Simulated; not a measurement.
This script for the program's Python interface starts 6 runs on CH7BClPSi, SMILES BC[SiH](P)Cl. What input does the engine get in each?

Script `run_methods.py`:
```python
"""CH7BClPSi at several levels of theory."""

from pathlib import Path
import warnings

import dft as az
from ase import Atoms
import numpy as np


def main() -> None:
    warnings.simplefilter("ignore", az.DeckWarning)

    atoms = Atoms(["B", "C", "Si", "P", "Cl", "H", "H", "H", "H", "H", "H", "H"], positions=[
        (-1.1174, -1.3456, -0.087),
        (-0.9695, 0.1381, 0.4565),
        (0.332, 1.0579, -0.522),
        (2.331, 0.196, -0.1402),
        (0.3312, 3.0683, 0.061),
        (-0.8994, -2.2618, 0.626),
        (-1.4459, -1.5388, -1.2055),
        (-1.942, 0.6618, 0.3539),
        (-0.6767, 0.1172, 1.5265),
        (0.0244, 0.9725, -1.9576),
        (2.1204, 0.1033, 1.2941),
        (1.9118, -1.1689, -0.4056),
    ])
    mol = az.Crystal.molecule_from_ase(atoms)

    job = mol.calculation()
    job = job.basis(gaussian="cc-pVDZ").accuracy("medium")

    print("functional    E (Ha)        dipole (D)   HOMO (eV)  LUMO (eV)")
    for name in ["lda", "pbe0", "revpbe", "hse06", "r2scan0", "hf"]:
        data = job.functional(name).forces().orbitals().run(runs_dir="runs").report
        lines = Path(data["orbitals_path"]).read_text().splitlines()
        field_of = lambda key: [line.split("=")[1].strip() for line in lines if line.startswith(key)]
        orbitals = [(27.211386 * float(e), s, float(n)) for e, s, n in zip(field_of("Ene="), field_of("Spin="), field_of("Occup="))]
        homo = max(e for e, _, n in orbitals if n > 0.5)
        lumo = min(e for e, _, n in orbitals if n < 0.5)
        dipole = 4.803205 * np.linalg.norm(data["charge_distribution"]["dipole_moment_e_ang"])
        print(f"{name:10s} {data['free_energy_ev'] / 27.211386246:14.6f} {dipole:9.3f} {homo:11.3f} {lumo:10.3f}")


if __name__ == "__main__":
    main()
```

Run 1:
```yaml
crystal:
  periodic: [false, false, false]
  atoms:
    - { symbol: B, position_ang: [-1.1174, -1.3456, -0.087] }
    - { symbol: C, position_ang: [-0.9695, 0.1381, 0.4565] }
    - { symbol: Si, position_ang: [0.332, 1.0579, -0.522] }
    - { symbol: P, position_ang: [2.331, 0.196, -0.1402] }
    - { symbol: Cl, position_ang: [0.3312, 3.0683, 0.061] }
    - { symbol: H, position_ang: [-0.8994, -2.2618, 0.626] }
    - { symbol: H, position_ang: [-1.4459, -1.5388, -1.2055] }
    - { symbol: H, position_ang: [-1.942, 0.6618, 0.3539] }
    - { symbol: H, position_ang: [-0.6767, 0.1172, 1.5265] }
    - { symbol: H, position_ang: [0.0244, 0.9725, -1.9576] }
    - { symbol: H, position_ang: [2.1204, 0.1033, 1.2941] }
    - { symbol: H, position_ang: [1.9118, -1.1689, -0.4056] }
accuracy: medium
basis:
  gaussian:
    orbitals: cc-pVDZ
hamiltonian:
  xc: lda
output:
  orbitals: {}
  forces: true
```

Run 2, against run 1:
```diff
-  xc: lda
+  xc: pbe0
```

Run 3, against run 1:
```diff
-  xc: lda
+  xc: revpbe
```

Run 4, against run 1:
```diff
-  xc: lda
+  xc: hse06
```

Run 5, against run 1:
```diff
-  xc: lda
+  xc: r2scan0
```

Run 6, against run 1:
```diff
-  xc: lda
+  xc: hf
```

```console
$ python run_methods.py
functional    E (Ha)        dipole (D)   HOMO (eV)  LUMO (eV)
lda          -1153.617657     1.638      -6.523     -3.074
pbe0         -1157.760267     1.832      -7.607     -1.818
revpbe       -1158.013518     1.623      -6.419     -2.651
hse06        -1157.734282     1.824      -7.210     -2.201
r2scan0      -1158.112476     1.918      -7.784     -1.629
hf           -1155.848841     2.100     -10.197      1.864
```

Notes:
- These settings explore the input space; basis and method may be short of convergence.
- The geometry is a force-field or estimated start, not a minimum of this method, and the basis set is short of its limit. A lower total doesn't mark the better method: functionals have no common bound, and MP2 and coupled cluster aren't variational.
- Levels such as HOMO and LUMO are orbital energies: with these approximate functionals they aren't the ionisation energy and electron affinity, and their gap isn't the fundamental gap.
- For Al to Cl the sets with a tight d function, cc-pV(X+d)Z, are usual.
- hse06 follows the composition of plane-wave codes, whose totals differ by tens of mHa, up to about 0.1 Ha, from the form usual in Gaussian-basis programs (wpbeh).
- Wall time of the script: 34 s on 1 thread of Intel(R) Xeon(R) Platinum 8375C CPU @ 2.90GHz (Ice Lake), with other jobs on the host, peak memory 0.37 GiB.

(Lines on the test bed's own set-up are left out of the output.)
